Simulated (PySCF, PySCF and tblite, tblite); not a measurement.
# C6H9F: telling isomers apart by computed NMR

Aim: see whether computed shieldings tell isomers of C6H9F apart.

Programs: PySCF 2.14.0 with density-fitted response routines of our own, and tblite 0.8.0. All values are computed, except where a source is named. Atoms count from 0 throughout.

## Step 1: The starting structure

16 atoms, charge 0, multiplicity 1; geometry from: MMFF94s geometry. This is the first candidate.

Bonds of the start (Å): C0–C1 1.35, C0–H7 1.08, C0–H8 1.09, C1–C2 1.43, C1–H9 1.08, C2–C3 1.35, C2–H10 1.09, C3–C5 1.50, C3–F4 1.35, C5–C6 1.51, C5–H11 1.10, C5–H12 1.09, C6–H13 1.10, C6–H14 1.10, C6–H15 1.11.

## Step 2: GFN2-xTB relaxation, isomer A, conformer 1

The job: settings as JSON, then the geometry in Å.

```
{"job": {"xc": "GFN2-xTB", "basis": "xTB", "kind": "relax"}, "charge": 0, "multiplicity": 1}
C      3.286600     0.071700     0.462700
C      2.129900    -0.286400    -0.137500
C      0.868400     0.310100     0.180200
C     -0.291700    -0.041400    -0.420600
F     -0.267100    -1.028400    -1.341900
C     -1.622400     0.580300    -0.107700
C     -2.584500    -0.425000     0.488800
H      4.218300    -0.406900     0.203500
H      3.323800     0.852300     1.217100
H      2.148200    -1.082400    -0.872200
H      0.846300     1.099700     0.924300
H     -1.507100     1.421300     0.587400
H     -2.042800     0.985000    -1.023500
H     -2.756200    -1.265300    -0.195300
H     -3.552700     0.056800     0.698700
H     -2.204400    -0.832700     1.447100
```

Run with:

```sh
> OMP_NUM_THREADS=1 python ens_run.py task.json out
```

This one command runs the whole study; its stages follow in the order run.

Output:

```text
step      E/eV     max force
  0    -601.77837    1.534
  1    -601.81819    1.078
  2    -601.83802    0.423
  3    -601.84482    0.305
  4    -601.85099    0.161
  5    -601.85337    0.174
  6    -601.85537    0.117
  7    -601.85639    0.102
  8    -601.85700    0.076
  9    -601.85734    0.063
 10    -601.85769    0.059
 11    -601.85805    0.054
 12    -601.85839    0.040
 13    -601.85839    0.040
 14    -601.85855    0.032
 15    -601.85875    0.034
 16    -601.85882    0.028
 17    -601.85895    0.030
 18    -601.85905    0.034
 19    -601.85916    0.031
 20    -601.85929    0.043
 21    -601.85941    0.027
 22    -601.85951    0.029
 23    -601.85960    0.028
 24    -601.85974    0.034
 25    -601.85989    0.034
 26    -601.85999    0.021
 27    -601.86005    0.018
 28    -601.86010    0.019
 29    -601.86017    0.032
 30    -601.86029    0.039
 31    -601.86045    0.034
 32    -601.86061    0.034
 33    -601.86073    0.029
 34    -601.86083    0.026
 35    -601.86093    0.027
 36    -601.86103    0.024
 37    -601.86110    0.019
 38    -601.86114    0.014
 39    -601.86118    0.013
 40    -601.86121    0.019
 41    -601.86126    0.020
 42    -601.86130    0.015
 43    -601.86133    0.014
 44    -601.86135    0.012
 45    -601.86138    0.015
 46    -601.86141    0.015
 47    -601.86144    0.016
 48    -601.86148    0.016
 49    -601.86151    0.014
 50    -601.86154    0.014
 51    -601.86156    0.013
 52    -601.86157    0.012
 53    -601.86159    0.011
 54    -601.86161    0.016
 55    -601.86164    0.017
 56    -601.86168    0.016
 57    -601.86172    0.016
 58    -601.86177    0.017
 59    -601.86184    0.024
 60    -601.86192    0.027
 61    -601.86200    0.021
 62    -601.86204    0.017
 63    -601.86208    0.014
 64    -601.86211    0.013
 65    -601.86214    0.014
 66    -601.86218    0.015
 67    -601.86220    0.013
 68    -601.86224    0.018
 69    -601.86228    0.016
 70    -601.86231    0.015
 71    -601.86233    0.012
 72    -601.86235    0.010
 73    -601.86237    0.013
 74    -601.86240    0.014
 75    -601.86244    0.014
 76    -601.86247    0.014
 77    -601.86250    0.016
 78    -601.86254    0.017
 79    -601.86259    0.021
 80    -601.86264    0.018
 81    -601.86269    0.016
 82    -601.86274    0.020
 83    -601.86279    0.018
 84    -601.86282    0.012
 85    -601.86282    0.007
 86    -601.86283    0.006
 87    -601.86283    0.007
 88    -601.86284    0.003
```

Relaxing gained 0.084 eV and moved the atoms by 0.11 Å on average (rms).

**GFN2-xTB relaxation, isomer A, conformer 2**

The job: settings as JSON, then the geometry in Å.

```
{"job": {"xc": "GFN2-xTB", "basis": "xTB", "kind": "relax"}, "charge": 0, "multiplicity": 1}
C      3.027700     0.599000    -0.329100
C      2.106700    -0.174700     0.259600
C      0.695500     0.023200     0.149000
C     -0.227800    -0.748000     0.735700
F      0.222200    -1.789700     1.507900
C     -1.728000    -0.607900     0.662200
C     -2.263000     0.544800    -0.179600
H      4.085700     0.409400    -0.199400
H      2.744500     1.443600    -0.947800
H      2.445800    -1.015000     0.885600
H      0.366700     0.862600    -0.470500
H     -2.136900    -1.549500     0.276500
H     -2.109500    -0.497900     1.697300
H     -1.919700     1.508900     0.204100
H     -3.361700     0.548400    -0.150100
H     -1.955700     0.451800    -1.209600
```

Output:

```text
step      E/eV     max force
  0    -601.79909    1.115
  1    -601.82932    0.519
  2    -601.83818    0.386
  3    -601.84828    0.243
  4    -601.85213    0.163
  5    -601.85590    0.156
  6    -601.85780    0.125
  7    -601.85860    0.065
  8    -601.85890    0.047
  9    -601.85910    0.033
 10    -601.85910    0.033
 11    -601.85918    0.031
 12    -601.85931    0.035
 13    -601.85939    0.032
 14    -601.85949    0.033
 15    -601.85958    0.023
 16    -601.85964    0.021
 17    -601.85969    0.020
 18    -601.85973    0.016
 19    -601.85977    0.014
 20    -601.85980    0.014
 21    -601.85982    0.009
 22    -601.85983    0.009
 23    -601.85984    0.011
 24    -601.85986    0.012
 25    -601.85987    0.010
 26    -601.85988    0.007
 27    -601.85989    0.008
 28    -601.85990    0.008
 29    -601.85990    0.009
 30    -601.85991    0.005
 31    -601.85991    0.004
 32    -601.85992    0.005
 33    -601.85992    0.005
 34    -601.85992    0.006
 35    -601.85993    0.005
 36    -601.85993    0.005
 37    -601.85993    0.004
```

The energy fell by 0.061 eV, and the atoms moved 0.03 Å (root mean square).

## Step 3: GFN2-xTB relaxation, isomer A, conformer 3

The job: settings as JSON, then the geometry in Å.

```
{"job": {"xc": "GFN2-xTB", "basis": "xTB", "kind": "relax"}, "charge": 0, "multiplicity": 1}
C      2.922700    -0.585300     0.468400
C      2.188400    -0.208500    -0.605700
C      0.904200     0.415700    -0.534000
C     -0.128700     0.055800     0.240700
F      0.033500    -0.995800     1.105900
C     -1.467500     0.733600     0.247900
C     -2.568100    -0.201200    -0.208400
H      3.899600    -1.028400     0.350200
H      2.553500    -0.456400     1.484600
H      2.609800    -0.342500    -1.586900
H      0.752300     1.235200    -1.242800
H     -1.679600     1.080400     1.268800
H     -1.457200     1.621300    -0.385200
H     -2.636200    -1.081300     0.446000
H     -2.397500    -0.546200    -1.225500
H     -3.536900     0.312600    -0.171500
```

Output:

```text
step      E/eV     max force
  0    -601.62927    2.363
  1    -601.67374    1.639
  2    -601.69979    0.382
  3    -601.70662    0.288
  4    -601.71452    0.184
  5    -601.71640    0.177
  6    -601.71825    0.106
  7    -601.71961    0.092
  8    -601.72051    0.085
  9    -601.72132    0.079
 10    -601.72236    0.104
 11    -601.72363    0.099
 12    -601.72509    0.130
 13    -601.72657    0.122
 14    -601.72802    0.105
 15    -601.72953    0.131
 16    -601.73109    0.111
 17    -601.73274    0.134
 18    -601.73469    0.141
 19    -601.73703    0.186
 20    -601.73960    0.161
 21    -601.74202    0.106
 22    -601.74388    0.076
 23    -601.74511    0.069
 24    -601.74602    0.077
 25    -601.74686    0.079
 26    -601.74752    0.065
 27    -601.74799    0.046
 28    -601.74846    0.060
 29    -601.74909    0.071
 30    -601.74990    0.081
 31    -601.75077    0.071
 32    -601.75152    0.066
 33    -601.75209    0.063
 34    -601.75259    0.058
 35    -601.75311    0.063
 36    -601.75366    0.061
 37    -601.75429    0.068
 38    -601.75507    0.070
 39    -601.75601    0.059
 40    -601.75667    0.052
 41    -601.75714    0.044
 42    -601.75756    0.047
 43    -601.75804    0.051
 44    -601.75857    0.054
 45    -601.75897    0.047
 46    -601.75923    0.050
 47    -601.75942    0.045
 48    -601.75961    0.038
 49    -601.75961    0.038
 50    -601.75972    0.026
 51    -601.75986    0.019
 52    -601.75991    0.020
 53    -601.76006    0.029
 54    -601.76015    0.030
 55    -601.76021    0.019
 56    -601.76026    0.020
 57    -601.76033    0.021
 58    -601.76041    0.022
 59    -601.76048    0.021
 60    -601.76055    0.021
 61    -601.76063    0.025
 62    -601.76073    0.025
 63    -601.76082    0.024
 64    -601.76091    0.022
 65    -601.76101    0.027
 66    -601.76112    0.032
 67    -601.76126    0.028
 68    -601.76138    0.022
 69    -601.76148    0.024
 70    -601.76156    0.022
 71    -601.76162    0.020
 72    -601.76167    0.019
 73    -601.76171    0.021
 74    -601.76176    0.024
 75    -601.76183    0.027
 76    -601.76190    0.025
 77    -601.76196    0.017
 78    -601.76200    0.017
 79    -601.76203    0.013
 80    -601.76205    0.014
 81    -601.76207    0.012
 82    -601.76209    0.016
 83    -601.76211    0.015
 84    -601.76213    0.010
 85    -601.76214    0.011
 86    -601.76215    0.011
 87    -601.76217    0.014
 88    -601.76219    0.013
 89    -601.76221    0.011
 90    -601.76222    0.013
 91    -601.76224    0.017
 92    -601.76228    0.021
 93    -601.76233    0.021
 94    -601.76239    0.021
 95    -601.76246    0.020
 96    -601.76253    0.020
 97    -601.76262    0.027
 98    -601.76270    0.024
 99    -601.76278    0.024
100    -601.76285    0.022
101    -601.76292    0.019
102    -601.76299    0.021
103    -601.76305    0.021
104    -601.76312    0.018
105    -601.76320    0.021
106    -601.76333    0.030
107    -601.76347    0.031
108    -601.76356    0.036
109    -601.76357    0.032
110    -601.76366    0.012
111    -601.76369    0.011
112    -601.76373    0.012
113    -601.76376    0.014
114    -601.76379    0.013
115    -601.76381    0.015
116    -601.76384    0.016
117    -601.76388    0.014
118    -601.76390    0.015
119    -601.76394    0.015
120    -601.76398    0.017
121    -601.76403    0.014
122    -601.76407    0.021
123    -601.76411    0.013
124    -601.76413    0.010
125    -601.76415    0.007
126    -601.76417    0.008
127    -601.76418    0.007
128    -601.76418    0.006
129    -601.76419    0.005
130    -601.76420    0.005
131    -601.76420    0.005
132    -601.76421    0.006
133    -601.76421    0.006
134    -601.76422    0.006
135    -601.76424    0.008
136    -601.76426    0.010
137    -601.76428    0.009
138    -601.76429    0.008
139    -601.76430    0.007
140    -601.76431    0.007
141    -601.76432    0.007
142    -601.76432    0.004
143    -601.76433    0.005
144    -601.76433    0.004
```

Relaxing gained 0.135 eV and moved the atoms by 0.35 Å on average (rms).

## Step 4: DFT optimisation, isomer A, start 1: PBE0-D3(BJ)/def2-SVP

The job: settings as JSON, then the geometry in Å.

```
{"job": {"kind": "geom", "xc": "PBE0", "basis": "def2-SVP", "d3": "d3bj", "grid": 1, "maxiter": 40}, "charge": 0, "multiplicity": 1}
C      3.260208     0.018800     0.490970
C      2.130128    -0.282414    -0.139875
C      0.855618     0.317615     0.180152
C     -0.326332    -0.272152    -0.001617
F     -0.378773    -1.527928    -0.512705
C     -1.677398     0.277022     0.316027
C     -2.277138    -0.415455     1.543276
H      4.196616    -0.442836     0.230866
H      3.285242     0.740162     1.291474
H      2.125859    -1.009744    -0.940169
H      0.865524     1.315650     0.591735
H     -1.596699     1.349676     0.491381
H     -2.332212     0.109582    -0.543199
H     -2.337489    -1.488684     1.378303
H     -3.277847    -0.037215     1.736224
H     -1.659355    -0.233894     2.419894
```

Output:

```text
step      E/eV     max force
  0     -9067.96812   0.8481
  1     -9068.05045   0.3351
  2     -9068.07445   0.4411
  3     -9068.08704   0.4677
  4     -9068.09493   0.2280
  5     -9068.10480   0.1901
  6     -9068.10989   0.3088
  7     -9068.09768   0.6816
  8     -9068.11698   0.2317
  9     -9068.11699   0.2601
 10     -9068.11854   0.3416
 11     -9068.11303   0.4109
 12     -9068.12072   0.0977
 13     -9068.12083   0.0706
 14     -9068.12106   0.0348
 15     -9068.12104   0.0524
 16     -9068.12098   0.0284
 17     -9068.12100   0.0181
```

Wall time 2.5 min (1 thread of Arm Neoverse V1, shared host); peak memory 0.55 GiB.

Gain 0.153 eV; displacement 0.38 Å root mean square.

## Step 5: DFT optimisation, isomer A, start 2: PBE0-D3(BJ)/def2-SVP

The job: settings as JSON, then the geometry in Å.

```
{"job": {"kind": "geom", "xc": "PBE0", "basis": "def2-SVP", "d3": "d3bj", "grid": 1, "maxiter": 40}, "charge": 0, "multiplicity": 1}
C      3.020084     0.597300    -0.324807
C      2.110904    -0.172010     0.264332
C      0.686800     0.038048     0.136718
C     -0.208346    -0.311475     1.060130
F      0.216653    -0.906892     2.206787
C     -1.693387    -0.151417     1.052499
C     -2.318737    -0.141286    -0.334234
H      4.074869     0.417492    -0.211765
H      2.738301     1.435158    -0.941622
H      2.416544    -1.007604     0.879030
H      0.338031     0.509208    -0.768073
H     -2.120567    -0.964722     1.649155
H     -1.931742     0.780478     1.576632
H     -1.926994     0.680967    -0.927901
H     -3.395942    -0.019583    -0.250326
H     -2.119822    -1.075330    -0.853778
```

Output:

```text
step      E/eV     max force
  0     -9067.93223   1.0562
  1     -9068.00974   0.4683
  2     -9068.04121   0.4398
  3     -9068.04664   0.8789
  4     -9068.06236   0.3488
  5     -9068.05964   0.3235
  6     -9068.07588   0.3457
  7     -9068.09011   0.3021
  8     -9068.09852   0.2655
  9     -9068.08727   0.6737
 10     -9068.10505   0.1278
 11     -9068.11180   0.3030
 12     -9068.11354   0.2339
 13     -9068.11839   0.2073
 14     -9068.11891   0.2923
 15     -9068.12214   0.0789
 16     -9068.12223   0.0990
 17     -9068.12274   0.0592
 18     -9068.12232   0.1216
 19     -9068.12289   0.0741
 20     -9068.12286   0.0811
 21     -9068.12304   0.0090
```

Wall time 3 min (1 thread of Arm Neoverse V1, shared host); peak memory 0.61 GiB.

Gain 0.191 eV; displacement 0.45 Å root mean square.

## Step 6: DFT optimisation, isomer A, start 3: PBE0-D3(BJ)/def2-SVP

The job: settings as JSON, then the geometry in Å.

```
{"job": {"kind": "geom", "xc": "PBE0", "basis": "def2-SVP", "d3": "d3bj", "grid": 1, "maxiter": 40}, "charge": 0, "multiplicity": 1}
C      2.786381    -0.838053     0.375872
C      2.233092    -0.071707    -0.559345
C      0.878540     0.447300    -0.579226
C      0.073810     0.731572     0.445868
F      0.467893     0.544789     1.728007
C     -1.329009     1.240440     0.357613
C     -2.331584     0.126256     0.672228
H      3.807816    -1.167407     0.287293
H      2.256375    -1.162410     1.252948
H      2.826800     0.219076    -1.417343
H      0.464936     0.629695    -1.560892
H     -1.452845     2.048355     1.083331
H     -1.510095     1.636247    -0.641552
H     -2.145351    -0.279051     1.663922
H     -2.240892    -0.679007    -0.053214
H     -3.346801     0.513363     0.640402
```

Output:

```text
step      E/eV     max force
  0     -9067.90473   0.8153
  1     -9067.97448   0.3915
  2     -9067.99204   0.3547
  3     -9068.00025   0.3245
  4     -9067.98648   0.7428
  5     -9068.00697   0.2545
  6     -9068.00953   0.1448
  7     -9068.01063   0.1637
  8     -9068.01052   0.1448
  9     -9068.01223   0.0399
 10     -9068.01232   0.0501
 11     -9068.01243   0.0448
 12     -9068.01253   0.0261
 13     -9068.01251   0.0252
```

Wall time 1.9 min (1 thread of Arm Neoverse V1, shared host); peak memory 0.61 GiB.

Gain 0.108 eV; displacement 0.23 Å root mean square.

## Step 7: Shieldings, isomer A, conformer 1: PBE0/pcSseg-1 in chloroform

The job: settings as JSON, then the geometry in Å.

```
{"job": {"xc": "PBE0", "basis": "pcSseg-1", "solvent": "chloroform", "kind": "nmr", "pop": true}, "charge": 0, "multiplicity": 1}
C      3.380450     0.161496     0.227216
C      2.171302    -0.388672     0.043787
C      0.917357     0.272716     0.346669
C     -0.293029    -0.275521     0.158035
F     -0.383307    -1.522470    -0.331061
C     -1.624528     0.327657     0.432078
C     -2.464654    -0.491713     1.407479
H      4.295309    -0.381660    -0.019934
H      3.492547     1.172875     0.630843
H      2.096780    -1.401874    -0.363269
H      0.945369     1.287676     0.751960
H     -1.471491     1.350560     0.806043
H     -2.164372     0.417841    -0.528042
H     -2.612035    -1.514595     1.031275
H     -3.455228    -0.035455     1.549001
H     -1.974517    -0.560678     2.390657
```

Output:

```text
coarse grid: 13184 points
cycle   1  E = -333.3368448817  dE =  7.215e-01  |g| = 5.339e-01  |ddm| = 3.482e+00
cycle   2  E = -333.2971766388  dE =  3.967e-02  |g| = 7.070e-01  |ddm| = 8.633e-01
cycle   3  E = -333.3963283990  dE = -9.915e-02  |g| = 9.571e-02  |ddm| = 5.225e-01
cycle   4  E = -333.3985021342  dE = -2.174e-03  |g| = 3.402e-02  |ddm| = 1.100e-01
cycle   5  E = -333.3987743856  dE = -2.723e-04  |g| = 1.003e-02  |ddm| = 3.265e-02
cycle   6  E = -333.3987938083  dE = -1.942e-05  |g| = 3.104e-03  |ddm| = 1.026e-02
cycle   7  E = -333.3987957809  dE = -1.973e-06  |g| = 6.214e-04  |ddm| = 2.718e-03
final grid: 127200 points
cycle   8  E = -333.4468514531  dE = -3.324e-05  |g| = 7.800e-03  |ddm| = 2.810e-02
cycle   9  E = -333.4468481439  dE =  3.309e-06  |g| = 9.071e-03  |ddm| = 1.320e-02
cycle  10  E = -333.4468668389  dE = -1.869e-05  |g| = 1.181e-03  |ddm| = 7.004e-03
cycle  11  E = -333.4468670563  dE = -2.174e-07  |g| = 1.672e-04  |ddm| = 9.842e-04
cycle  12  E = -333.4468670598  dE = -3.536e-09  |g| = 8.821e-05  |ddm| = 1.816e-04
cycle  13  E = -333.4468670617  dE = -1.905e-09  |g| = 1.873e-05  |ddm| = 8.841e-05
cycle  14  E = -333.4468670618  dE = -7.651e-11  |g| = 7.798e-06  |ddm| = 2.079e-05
converged SCF energy = -333.4468670618

GIAO shielding tensors (ppm)
atom      isotropic    diamagn.    paramagn.     s11        s22        s33       span
  0 C       63.490     253.278    -189.788    -42.652     74.045    159.078    201.730
  1 C       47.200     253.860    -206.660    -73.532     46.092    169.042    242.574
  2 C       71.708     259.823    -188.114    -20.072    100.366    134.830    154.902
  3 C       12.450     253.400    -240.950    -81.003     46.715     71.639    152.642
  4 F      283.993     478.430    -194.437    172.534    256.610    422.835    250.301
  5 C      155.046     249.022     -93.976    143.037    149.161    172.939     29.902
  6 C      171.654     245.515     -73.861    160.545    168.787    185.629     25.084
  7 H       25.939      27.393      -1.455     23.543     24.725     29.549      6.006
  8 H       25.870      30.259      -4.389     23.029     24.919     29.662      6.633
  9 H       24.431      31.328      -6.897     22.019     22.115     29.159      7.140
 10 H       25.802      34.824      -9.021     23.556     23.936     29.914      6.358
 11 H       29.191      31.555      -2.364     24.704     28.874     33.995      9.292
 12 H       28.806      30.244      -1.438     24.574     27.661     34.181      9.607
 13 H       29.813      28.627       1.186     25.152     29.155     35.131      9.979
 14 H       30.090      26.555       3.535     25.853     27.202     37.216     11.363
 15 H       30.325      28.451       1.874     26.445     28.413     36.117      9.672
```

Wall time 19 s (1 thread of Arm Neoverse V1, shared host); peak memory 1 GiB.

In short: HOMO -6.45 eV, LUMO -0.69 eV; dipole 1.89 D.

## Step 8: Single-point energy, isomer A, conformer 1: PBE0/def2-TZVP in chloroform

Changed since step 7:

```diff
@@ -1,2 +1,2 @@
-{"job": {"xc": "PBE0", "basis": "pcSseg-1", "solvent": "chloroform", "kind": "nmr", "pop": true}, "charge": 0, "multiplicity": 1}
+{"job": {"xc": "PBE0", "basis": "def2-TZVP", "solvent": "chloroform", "kind": "sp"}, "charge": 0, "multiplicity": 1}
 C      3.380450     0.161496     0.227216
```

Output:

```text
coarse grid: 13184 points
cycle   1  E = -333.5550031973  dE =  7.131e-01  |g| = 5.627e-01  |ddm| = 2.979e+00
cycle   2  E = -333.5120726760  dE =  4.293e-02  |g| = 7.451e-01  |ddm| = 9.939e-01
cycle   3  E = -333.6189565304  dE = -1.069e-01  |g| = 1.022e-01  |ddm| = 5.645e-01
cycle   4  E = -333.6212930560  dE = -2.337e-03  |g| = 3.949e-02  |ddm| = 1.131e-01
cycle   5  E = -333.6216647153  dE = -3.717e-04  |g| = 1.114e-02  |ddm| = 3.757e-02
cycle   6  E = -333.6216881931  dE = -2.348e-05  |g| = 3.527e-03  |ddm| = 1.129e-02
cycle   7  E = -333.6216907306  dE = -2.537e-06  |g| = 6.584e-04  |ddm| = 3.122e-03
final grid: 127200 points
cycle   8  E = -333.6102118576  dE = -7.542e-05  |g| = 7.737e-03  |ddm| = 9.200e-02
cycle   9  E = -333.6102094755  dE =  2.382e-06  |g| = 8.478e-03  |ddm| = 1.267e-02
cycle  10  E = -333.6102263071  dE = -1.683e-05  |g| = 1.161e-03  |ddm| = 6.112e-03
cycle  11  E = -333.6102264971  dE = -1.900e-07  |g| = 3.021e-04  |ddm| = 1.341e-03
cycle  12  E = -333.6102265105  dE = -1.340e-08  |g| = 9.100e-05  |ddm| = 2.878e-04
cycle  13  E = -333.6102265124  dE = -1.926e-09  |g| = 2.393e-05  |ddm| = 8.884e-05
cycle  14  E = -333.6102265125  dE = -1.343e-10  |g| = 8.884e-06  |ddm| = 2.639e-05
converged SCF energy = -333.6102265125
```

Run time: 19 s. Hardware: 1 thread of Arm Neoverse V1, shared host; peak memory 1 GiB.

This run: HOMO -6.41 eV, LUMO -0.69 eV; dipole 1.89 D.

[end of part 1 of 4]
